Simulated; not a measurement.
**Sn2H6Pt: a trial structure relaxed**

The task: take a trial cell of Sn2H6Pt to zero force and stress.

Method: DFT PBE, scalar-relativistic, plane waves, PAW.

**1. The starting structure**

It takes space group Fm-3m (No. 225, cubic). The conventional cell has a = 8.485 Å, b = 8.485 Å, c = 8.485 Å, α = 90.00°, β = 90.00°, γ = 90.00°. Sn (site symmetry -43m) has 12 H at 3.00 Å as nearest neighbours. H (site symmetry 4mm) has 1 Pt at 2.12 Å and 4 Sn at 3.00 Å as nearest neighbours. Pt (site symmetry m-3m) is surrounded by 6 H at 2.12 Å.

Structure file:

```
CELL_PARAMETERS angstrom
0.00000 4.24235 4.24235
4.24235 0.00000 4.24235
4.24235 4.24235 0.00000
ATOMIC_POSITIONS crystal
Sn 0.25000 0.25000 0.25000
Sn 0.75000 0.75000 0.75000
H 0.75000 0.25000 0.25000
H 0.25000 0.75000 0.75000
H 0.25000 0.75000 0.25000
H 0.75000 0.25000 0.75000
H 0.25000 0.25000 0.75000
H 0.75000 0.75000 0.25000
Pt 0.00000 0.00000 0.00000
```

The cell is invented: ordered vacancies on the cation sites of perovskite (Fm-3m, No. 225). The dimensions are guesses.

**2. The guess as it stands, on a coarse mesh**

input.yaml reads:

```yaml
crystal:
  lattice:
    - [0.0, 4.24234835, 4.24234835]
    - [4.24234835, 0.0, 4.24234835]
    - [4.24234835, 4.24234835, 0.0]
  atoms:
    - { symbol: Sn, position: [0.25, 0.25, 0.25] }
    - { symbol: Sn, position: [0.75, 0.75, 0.75] }
    - { symbol: H, position: [0.75, 0.25, 0.25] }
    - { symbol: H, position: [0.25, 0.75, 0.75] }
    - { symbol: H, position: [0.25, 0.75, 0.25] }
    - { symbol: H, position: [0.75, 0.25, 0.75] }
    - { symbol: H, position: [0.25, 0.25, 0.75] }
    - { symbol: H, position: [0.75, 0.75, 0.25] }
    - { symbol: Pt, position: [0.0, 0.0, 0.0] }
basis:
  ecutwfc: 420
kpoints:
  mp_grid: { grid: [4, 4, 4] }
hamiltonian:
  xc: pbe
scf:
  occupations: { method: gaussian, width: 0.1 }
  lower_state_search: "off"
output:
  forces: true
  stress: true
  eigenvalues: true
```

Launch:

```bash
$ dft run input.yaml --threads 1 --pin off --max-ram 2048MiB --backend cpu --events-out ev --progress --plain --runs-dir out
```

The log of the run, shortened:

```text
[...]
SCF converged after 8 iterations
Free energy (F): -24659.827520 eV
[...]
E sigma→0 (E₀):  -24659.813986 eV
Entropy (-TS):   -0.027069 eV (-3.008 meV/atom)
Fermi energy:    5.007883 eV
[...]
--- Forces (eV/Å), atoms counted from 1 ---
  atom   1  Sn    -0.00000000    -0.00000000    -0.00000000
  atom   2  Sn    -0.00000000    -0.00000000    -0.00000000
  atom   3  H     -1.51081706    -0.00000000     0.00000000
  atom   4  H      1.51081706    -0.00000000    -0.00000000
  atom   5  H     -0.00000000    -1.51081706    -0.00000000
  atom   6  H     -0.00000000     1.51081706    -0.00000000
  atom   7  H     -0.00000000    -0.00000000    -1.51081706
  atom   8  H     -0.00000000    -0.00000000     1.51081706
[...]
--- Stress (GPa, compression-positive) ---
      -14.179436       0.000000      -0.000000
        0.000000     -14.179436       0.000000
       -0.000000      -0.000000     -14.179436
  P = ⅓ Tr σ = -14.1794 GPa (-141.794 kbar)
--- Band table (eV; the first three rows and the last of 8) ---
[...]
```

It took 1.8 s on 1 thread of Intel Xeon 6975P-C (Granite Rapids), shared host; peak memory 0.47 GiB.

Read-out: pressure -14.2 GPa, largest force 1.51 eV/Å, gap on this mesh none (metal). A guess like this is first relaxed loosely on the coarse mesh.

[end of part 1 of 3]
